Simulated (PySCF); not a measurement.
# CH5AlFGa (SMILES F[CH2][AlH][GaH2]) at PBE/def2-TZVP

Aim: the vertical ionisation energy of CH5AlFGa at PBE/def2-TZVP, from 2 runs. 

The calculation is run with PySCF 2.14.0.

2 further runs of the same task are left out: 1 that didn't finish, 1 set aside as unsound or not needed.

**1. The system as given**

CH5AlFGa has 9 atoms, charge 0, and is taken as a singlet. SMILES: `F[CH2][AlH][GaH2]`. Geometry: a GFN2-xTB relaxation, a rough one for these elements and not checked as a minimum. This is one conformer, not always the lowest.

Bond lengths: F1–C2 1.459 Å, C2–Al3 2.063 Å, Al3–Ga4 2.485 Å, C2–H5 1.099 Å, C2–H6 1.099 Å, Al3–H7 1.554 Å, Ga4–H8 1.610 Å, Ga4–H9 1.610 Å. Some angles: F1–C2–Al3 90.4°, C2–Al3–Ga4 91.1°, F1–C2–H5 104.2°, F1–C2–H6 104.2°, Al3–C2–H5 122.6°, Al3–C2–H6 122.8°, C2–Al3–H7 121.5°, Ga4–Al3–H7 147.4°, Al3–Ga4–H8 125.7°, Al3–Ga4–H9 125.0°.

**2. A single-point energy at PBE/def2-TZVP**

Contents of input.py:

```python
# F[CH2][AlH][GaH2]
from pyscf import gto, dft

mol = gto.M(
    atom=[
    ('F', (-0.826690, 0.675100, -0.503400)),
    ('C', (0.522430, 1.220410, -0.605640)),
    ('Al', (1.277010, -0.415200, 0.400640)),
    ('Ga', (-0.999150, -1.386260, 0.630570)),
    ('H', (0.446950, 2.215110, -0.145300)),
    ('H', (0.669810, 1.376790, -1.683170)),
    ('H', (2.796120, -0.558990, 0.692290)),
    ('H', (-1.796380, -2.194250, -0.511000)),
    ('H', (-2.090100, -0.932710, 1.725010)),
],
    basis='def2-tzvp',
    spin=0,
    charge=0,
    max_memory=1860,
    verbose=3,
)

ks = dft.RKS(mol)
ks.xc = 'pbe'
ks.grids.level = 4
ks.conv_tol = 1e-10
ks.kernel()
if not ks.converged:
    ks = ks.newton().run(ks.mo_coeff, ks.mo_occ)

e_tot = ks.e_tot
print('E = %.10f Eh' % e_tot)
```

The run is started by

```console
OMP_NUM_THREADS=1 python input.py
```

Log:

```text
converged SCF energy = -2307.66641139682
E = -2307.6664113968 Eh
```

It took 47 s on 1 thread of Arm Neoverse V1, shared host; peak memory 1.5 GiB.

**3. The doublet cation**

Contents of input.xyz:

```xyz
9

F     -0.826690     0.675100    -0.503400
C      0.522430     1.220410    -0.605640
Al     1.277010    -0.415200     0.400640
Ga    -0.999150    -1.386260     0.630570
H      0.446950     2.215110    -0.145300
H      0.669810     1.376790    -1.683170
H      2.796120    -0.558990     0.692290
H     -1.796380    -2.194250    -0.511000
H     -2.090100    -0.932710     1.725010
```

Contents of run.py:

```python
from pyscf import gto, dft

mol = gto.M(
    atom='input.xyz',
    verbose=3,
    basis='def2-tzvp',
    charge=1,
    max_memory=1860,
    spin=1,
)

calc0 = dft.UKS(mol, xc='pbe')
calc0.conv_tol = 1e-10
calc0.grids.level = 4
calc0.kernel()
if not calc0.converged:
    calc0 = calc0.newton().run(calc0.mo_coeff, calc0.mo_occ)

energy = calc0.e_tot
print('E(%s) = %.9f' % ('PBE', energy))
```

The run is started by

```console
OMP_NUM_THREADS=1 python run.py
```

Log:

```text
WARN: HOMO -0.248396015643749 >= LUMO -0.248396015643747

converged SCF energy = -2307.34583683782  <S^2> = 0.7526064  2S+1 = 2.0026047
E(PBE) = -2307.345836838
```

Wall time 1.7 min (1 thread of Arm Neoverse V1, shared host); peak memory 1.6 GiB.

**4. Results**

At PBE/def2-TZVP:

| quantity | value |
| --- | --- |
| singlet CH5AlFGa: total energy | -2307.66641 Eh |
| singlet CH5AlFGa: dipole moment | 2.43 D |
| singlet CH5AlFGa: HOMO energy | -5.92 eV |
| singlet CH5AlFGa: LUMO energy | -2.66 eV |
| singlet CH5AlFGa: HOMO–LUMO gap | 3.26 eV |
| doublet cation: total energy | -2307.34584 Eh |
| doublet cation: HOMO energy (highest over α and β) | -11.95 eV |
| doublet cation: LUMO energy (lowest over α and β) | -11.49 eV |
| doublet cation: ⟨S²⟩ | 0.753 |
| vertical ionisation energy (to the doublet cation) | 8.723 eV |

In words: The vertical ionisation energy comes to 8.72 eV (201 kcal/mol). The negative HOMO energy of the first species, 5.92 eV, lies 2.80 eV below that difference. Mulliken charges (singlet CH5AlFGa) run from -0.22 on C2 to +0.30 on Al3. Mulliken charges (doublet cation) run from -0.19 on C2 to +0.53 on Al3; they depend strongly on the basis.
